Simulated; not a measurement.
# Cs2Rh: structure types compared, part 4 of 4

2 trial structures of Cs2Rh are relaxed, then compared.

DFT PBE, scalar-relativistic, plane waves, PAW. Earlier steps stand in the parts before.

**10. Rough relaxation on the coarse mesh (candidate B)**

The input, input.yaml:

```yaml
crystal:
  lattice:
    - [6.0350470995, 0.0, 0.0]
    - [-3.0175235497, 5.2265041012, 0.0]
    - [0.0, 0.0, 3.5180950728]
  atoms:
    - { symbol: Cs, position: [0.3333333333, 0.6666666667, 0.5] }
    - { symbol: Cs, position: [0.6666666667, 0.3333333333, 0.5] }
    - { symbol: Rh, position: [0.0, 0.0, 0.0] }
basis:
  ecutwfc: 420
kpoints:
  mp_grid: { grid: [3, 3, 6] }
hamiltonian:
  xc: pbe
scf:
  occupations: { method: gaussian, width: 0.1 }
  lower_state_search: "off"
output:
  forces: true
  stress: true
  eigenvalues: true
relax:
  adjacent_minimum: "off"
  f_tol: 0.04
  max_steps: 70
  cell: { stress_tol: 0.4 }
```

On the command line:

```bash
$ dft run input.yaml --threads 1 --pin off --max-ram 2560MiB --backend cpu --events-out ev --progress --plain --runs-dir out
```

Log, shortened:

```text
Warning: RAYON_NUM_THREADS=1 ignored (pool sized by the plan → 1); use --threads N
[...]
Pseudopotentials: kind: paw
Pseudopotential: Cs, paw, valence charge 9, recommended cutoff 420 eV (normal), Cs.paw
Pseudopotential: Rh, paw, valence charge 17, recommended cutoff 420 eV (normal), Rh.paw
Functional definition: PBE
[...]
Crystal: 3 atoms, lattice volume = 110.968 Å³
[...]
  F+E_penalty+E_count = -17741.75331438 eV   max|allowed force component| = 8.481e-18 eV/Å   (the final SCF, on the basis selected at the relaxed cell)
  cell:  # Å, volume = 110.9685 Å³
    - [6.035047099498503, -2.8867262941541508e-11, 0.0]
    - [-3.017523549724251, 5.226504101215729, 0.0]
    - [0.0, 0.0, 3.5180950728]
  atoms:
    - { symbol: Cs, position: [0.3333333333333334, 0.6666666666666667, 0.5000000000000001] }
    - { symbol: Cs, position: [0.6666666666666667, 0.33333333333333337, 0.5000000000000001] }
    - { symbol: Rh, position: [0.0, 0.0, 0.0] }
```

Wall time 4.1 s (1 thread of Arm Neoverse V2, shared host); peak memory 0.37 GiB.

Step by step:

| step | E - E(step 1) (eV/cell) | largest force component (eV/Å) | pressure (GPa) | volume (Å³) |
| --- | --- | --- | --- | --- |
| 1 | 0.0000 | 0.0000 | 0.28 | 110.97 |
| 2 | 0.0000 | 0.0000 | 0.28 | 110.97 |

Step 1 is the start. Step 2 repeats the geometry before it on a plane-wave basis chosen anew for that cell, so its energy need not be comparable with the rows above.

|  | before | after | change |
| --- | --- | --- | --- |
| a (Å) | 6.035 | 6.035 | 0.0 % |
| b (Å) | 6.035 | 6.035 | 0.0 % |
| c (Å) | 3.518 | 3.518 | 0.0 % |
| volume (Å³/atom) | 36.99 | 36.99 | 0.0 % |
| shortest distance (Å) | 3.484 | 3.484 | 0.0 % |
| space group (0.01 Å) | P6/mmm | P6/mmm | same |

The run keeps the 24 symmetry operations of the start, so it could not have lowered the symmetry.

**11. Full relaxation (candidate B)**

input.yaml, as its differences from that of step 10:

```diff
@@ -12,3 +12,3 @@
 kpoints:
-  mp_grid: { grid: [3, 3, 6] }
+  mp_grid: { grid: [12, 12, 14] }
 hamiltonian:
@@ -17,3 +17,2 @@
   occupations: { method: gaussian, width: 0.1 }
-  lower_state_search: "off"
 output:
@@ -24,4 +23,4 @@
   adjacent_minimum: "off"
-  f_tol: 0.04
-  max_steps: 70
-  cell: { stress_tol: 0.4 }
+  f_tol: 0.01
+  max_steps: 80
+  cell: { stress_tol: 0.05 }
```

On the command line:

```bash
$ dft run input.yaml --threads 1 --pin off --max-ram 2560MiB --backend cpu --events-out ev --progress --plain --runs-dir out
```

Log, shortened:

```text
Warning: RAYON_NUM_THREADS=1 ignored (pool sized by the plan → 1); use --threads N
[...]
[... 4 set-up lines as earlier in the session ...]
[...]
Crystal: 3 atoms, lattice volume = 110.968 Å³
[...]
  F+E_penalty+E_count = -17741.79695016 eV   max|allowed force component| = 9.252e-18 eV/Å   (the final SCF, on the basis selected at the relaxed cell)
  cell:  # Å, volume = 112.0237 Å³
    - [6.0645332718584655, -2.9008303280849772e-11, 0.0]
    - [-3.0322666359041097, 5.252039875539893, 0.0]
    - [0.0, 0.0, 3.517097068357611]
  atoms:
    - { symbol: Cs, position: [0.3333333333333333, 0.6666666666666666, 0.5] }
    - { symbol: Cs, position: [0.6666666666666665, 0.3333333333333333, 0.5] }
    - { symbol: Rh, position: [-3.606125062930785e-35, 5.8856513760294727e-36, 0.0] }
```

Run time: 79 s. Hardware: 1 thread of Arm Neoverse V2, shared host; peak memory 0.59 GiB.

Step by step:

```
step  energy from step 1 (eV/cell)  largest force component (eV/Å)  pressure (GPa)  volume (Å³)
   1                        0.0000                          0.0000            0.19       110.97
   2                       -0.0007                          0.0000            0.09       111.53
   3                       -0.0009                          0.0000            0.01       112.02
   4                       -0.0010                          0.0000            0.01       112.02
```

Step 1 is the start. Step 4 repeats the geometry before it on a plane-wave basis chosen anew for that cell, so its energy need not be comparable with the rows above.

|  | before | after | change |
| --- | --- | --- | --- |
| a (Å) | 6.035 | 6.065 | +0.5 % |
| b (Å) | 6.035 | 6.065 | +0.5 % |
| c (Å) | 3.518 | 3.517 | 0.0 % |
| volume (Å³/atom) | 36.99 | 37.34 | +1.0 % |
| shortest distance (Å) | 3.484 | 3.501 | +0.5 % |
| space group (0.01 Å) | P6/mmm | P6/mmm | same |

The run keeps the 24 symmetry operations of the start, so it could not have lowered the symmetry.

**12. Ranking**

The summary covers parts 1 to 4.

Formation energies count from the elements, computed with the same settings in runs not shown here.

```
candidate                         start  space group at the end  atoms  volume (Å³/atom)  energy above the lowest (meV/atom)  gap on the mesh (eV)  formation energy (eV/atom)
        B  ThCu2 type (P6/mmm, No. 191)                  P6/mmm      3             37.34                                 0.0                  0.00                      +0.877
        A  Li2Pt type (P6/mmm, No. 191)                  P6/mmm      3             37.39                                 0.0                  0.00                      +0.877
```

**Reading.** B and A end within 0.1 meV/atom of each other in the same space group, most likely the same structure. Other structures, not tried here, may lie lower. The lowest formation energy here, +0.88 eV/atom, is positive, so the elements lie lower than the structures tried; another structure of the compound can lie lower.
